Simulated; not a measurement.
# CaZrN2: the cost of one run

Method: DFT PBE, scalar-relativistic, plane waves, PAW.

## 1. The system as given

The structure is hexagonal, space group P-6m2 (No. 187). The conventional cell has a = 3.738 Å, b = 3.738 Å, c = 5.987 Å, α = 90.00°, β = 90.00°, γ = 120.00°. Ca (site symmetry -6m2) has 2 N at 1.80 Å as nearest neighbours. Around Zr (site symmetry -6m2) lie 6 N at 2.46 Å. N (site symmetry 3m) is surrounded by 1 Ca at 1.80 Å and 3 Zr at 2.46 Å.

Coordinates:

```xyz
4
Lattice="3.7382 0.0000 0.0000 -1.8691 3.2373 0.0000 0.0000 0.0000 5.9867" Properties=species:S:1:pos:R:3 pbc="T T T"
Ca    0.0000    2.1582    0.0000
Zr    1.8691    1.0791    2.9934
N     0.0000    2.1582    1.8044
N     0.0000    2.1582    4.1823
```

The cell is invented: random cell by space group and Wyckoff sites (P-6m2, No. 187). The dimensions are guesses.

## 2. A first look at the guess

The input, input.yaml:

```yaml
crystal:
  lattice:
    - [3.73816557, 0.0, 0.0]
    - [-1.86908279, 3.23734635, 0.0]
    - [0.0, 0.0, 5.98671878]
  atoms:
    - { symbol: Ca, position: [0.33333333, 0.66666667, 0.0] }
    - { symbol: Zr, position: [0.66666667, 0.33333333, 0.5] }
    - { symbol: "N", position: [0.33333333, 0.66666667, 0.30140428] }
    - { symbol: "N", position: [0.33333333, 0.66666667, 0.69859572] }
basis:
  ecutwfc: 420
kpoints:
  mp_grid: { grid: [6, 6, 4] }
hamiltonian:
  xc: pbe
scf:
  occupations: { method: gaussian, width: 0.1 }
  lower_state_search: "off"
output:
  forces: true
  stress: true
  eigenvalues: true
```

Started as:

```bash
$ dft run input.yaml --threads 1 --pin off --max-ram 2560MiB --backend cpu --events-out ev --progress --plain --runs-dir out
```

**Question.** How long does this run take on 1 thread of Intel Xeon Platinum 8488C (Sapphire Rapids), shared host, and how much memory does it need?

About 2.1 s, with a peak of 0.41 GiB.
